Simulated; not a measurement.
# LiVSe3: response properties

This session takes LiVSe3 and sets out to find the volume at zero pressure.

Method: DFT PBE, scalar-relativistic, plane waves, PAW.

## 1. Starting point

It takes space group Pm-3m (No. 221, cubic). Conventional cell: a = 5.040 Å, b = 5.040 Å, c = 5.040 Å, α = 90.00°, β = 90.00°, γ = 90.00°. Li (site symmetry m-3m) is surrounded by 12 Se at 3.56 Å. Around V (site symmetry m-3m) lie 6 Se at 2.52 Å. Se (site symmetry 4/mmm) has 2 V at 2.52 Å and 4 Li at 3.56 Å as nearest neighbours.

Coordinates:

```cif
data_structure
_symmetry_space_group_name_H-M 'Pm-3m'
_symmetry_Int_Tables_number 221
_cell_length_a 5.0400
_cell_length_b 5.0400
_cell_length_c 5.0400
_cell_angle_alpha 90.000
_cell_angle_beta 90.000
_cell_angle_gamma 90.000
_cell_volume 128.02
loop_
_atom_site_label
_atom_site_type_symbol
_atom_site_symmetry_multiplicity
_atom_site_Wyckoff_symbol
_atom_site_fract_x
_atom_site_fract_y
_atom_site_fract_z
_atom_site_occupancy
Li1 Li 1 a 0.00000 0.00000 0.00000 1
V1 V 1 b 0.50000 0.50000 0.50000 1
Se1 Se 3 c 0.50000 0.50000 0.00000 1
```

This is a trial structure built by rule; it need not be a known or stable form of this composition.

The cell is the ideal cubic perovskite prototype; whether it is the stable structure of this composition wasn't checked.

## 2. Coarse point 1 of the search for the rest volume

input.yaml reads:

```yaml
crystal:
  lattice:
    - [5.04, 0.0, 0.0]
    - [0.0, 5.04, 0.0]
    - [0.0, 0.0, 5.04]
  atoms:
    - { symbol: Li, position: [0.0, 0.0, 0.0] }
    - { symbol: V, position: [0.5, 0.5, 0.5] }
    - { symbol: Se, position: [0.5, 0.5, 0.0] }
    - { symbol: Se, position: [0.5, 0.0, 0.5] }
    - { symbol: Se, position: [0.0, 0.5, 0.5] }
basis:
  ecutwfc: 420
kpoints:
  mp_grid: { grid: [4, 4, 4] }
hamiltonian:
  xc: pbe
scf:
  occupations: { method: gaussian, width: 0.05 }
output:
  forces: true
  stress: true
  eigenvalues: true
```

Run with:

```console
$ dft run input.yaml --threads 1 --pin off --max-ram 1228MiB --backend cpu --events-out ev --progress --plain --runs-dir out
```

Standard output, shortened:

```text
[...]
SCF converged after 10 iterations
Free energy (F): -19525.983288 eV
[...]
E sigma→0 (E₀):  -19525.983271 eV
Entropy (-TS):   -0.000035 eV (-0.007 meV/atom)
Fermi energy:    5.872839 eV
[...]
--- Forces (eV/Å), atoms counted from 1 ---
  atom   1  Li    -0.00000000     0.00000000     0.00000000
  atom   2  V      0.00000000     0.00000000    -0.00000000
  atom   3  Se     0.00000000    -0.00000000     0.00000000
  atom   4  Se     0.00000000    -0.00000000     0.00000000
  atom   5  Se     0.00000000     0.00000000    -0.00000000
[...]
--- Stress (GPa, compression-positive) ---
       -5.065430       0.000000       0.000000
        0.000000      -5.065430       0.000000
        0.000000       0.000000      -5.065430
  P = ⅓ Tr σ = -5.0654 GPa (-50.654 kbar)
--- Band table (eV; the first three rows and the last of 10) ---
[...]
```

It took 7.2 s on 1 thread of an Arm CPU, shared host; peak memory 0.4 GiB.

## 3. Coarse point 2 of the search for the rest volume

Edit input.yaml of step 2 so:

```diff
@@ -2,5 +2,5 @@
   lattice:
-    - [5.04, 0.0, 0.0]
-    - [0.0, 5.04, 0.0]
-    - [0.0, 0.0, 5.04]
+    - [4.968062064, 0.0, 0.0]
+    - [0.0, 4.968062064, 0.0]
+    - [0.0, 0.0, 4.968062064]
   atoms:
```

Run with:

```console
$ dft run input.yaml --threads 1 --pin off --max-ram 1228MiB --backend cpu --events-out ev --progress --plain --runs-dir out
```

Standard output, shortened:

```text
[...]
SCF converged after 9 iterations
Free energy (F): -19526.125444 eV
[...]
E sigma→0 (E₀):  -19526.125440 eV
Entropy (-TS):   -0.000009 eV (-0.002 meV/atom)
Fermi energy:    6.374498 eV
[...]
--- Forces (eV/Å), atoms counted from 1 ---
  atom   1  Li    -0.00000000     0.00000000     0.00000000
  atom   2  V      0.00000000    -0.00000000     0.00000000
  atom   3  Se     0.00000000    -0.00000000     0.00000000
  atom   4  Se     0.00000000    -0.00000000     0.00000000
  atom   5  Se     0.00000000    -0.00000000    -0.00000000
[...]
--- Stress (GPa, compression-positive) ---
       -3.287286      -0.000000       0.000000
        0.000000      -3.287286       0.000000
        0.000000       0.000000      -3.287286
  P = ⅓ Tr σ = -3.2873 GPa (-32.873 kbar)
--- Band table (eV; the first three rows and the last of 10) ---
[...]
```

Wall time 7.1 s (1 thread of an Arm CPU, shared host); peak memory 0.4 GiB.

## 4. Seeking zero pressure, try 3

Edit input.yaml of step 3 so:

```diff
@@ -2,5 +2,5 @@
   lattice:
-    - [4.968062064, 0.0, 0.0]
-    - [0.0, 4.968062064, 0.0]
-    - [0.0, 0.0, 4.968062064]
+    - [4.8652663698, 0.0, 0.0]
+    - [0.0, 4.8652663698, 0.0]
+    - [0.0, 0.0, 4.8652663698]
   atoms:
```

Run with:

```console
$ dft run input.yaml --threads 1 --pin off --max-ram 1228MiB --backend cpu --events-out ev --progress --plain --runs-dir out
```

Standard output, shortened:

```text
[...]
SCF converged after 9 iterations
Free energy (F): -19526.205219 eV
[...]
E sigma→0 (E₀):  -19526.205217 eV
Entropy (-TS):   -0.000004 eV (-0.001 meV/atom)
Fermi energy:    7.142315 eV
[...]
--- Forces (eV/Å), atoms counted from 1 ---
  atom   1  Li     0.00000000     0.00000000    -0.00000000
  atom   2  V      0.00000000    -0.00000000     0.00000000
  atom   3  Se     0.00000000    -0.00000000    -0.00000000
  atom   4  Se     0.00000000    -0.00000000    -0.00000000
  atom   5  Se     0.00000000    -0.00000000    -0.00000000
[...]
--- Stress (GPa, compression-positive) ---
        0.055254       0.000000       0.000000
        0.000000       0.055254       0.000000
        0.000000       0.000000       0.055254
  P = ⅓ Tr σ = 0.0553 GPa (0.553 kbar)
--- Band table (eV; the first three rows and the last of 10) ---
[...]
```

It took 6.5 s on 1 thread of an Arm CPU, shared host; peak memory 0.4 GiB.

Symmetry fixes shape and atoms, so only the volume is sought, on a coarse mesh:

```tsv
try	volume (Å³/atom)	pressure (GPa)
1	25.605	-5.07
2	24.524	-3.29
3	23.033	0.06
```

## 5. What came out

| quantity | value |
| --- | --- |
| reference volume V0, last point of the coarse search | 23.03 Å³/atom at 0.1 GPa |

**Reading.** The table of the series holds what the runs give; no fit is made.
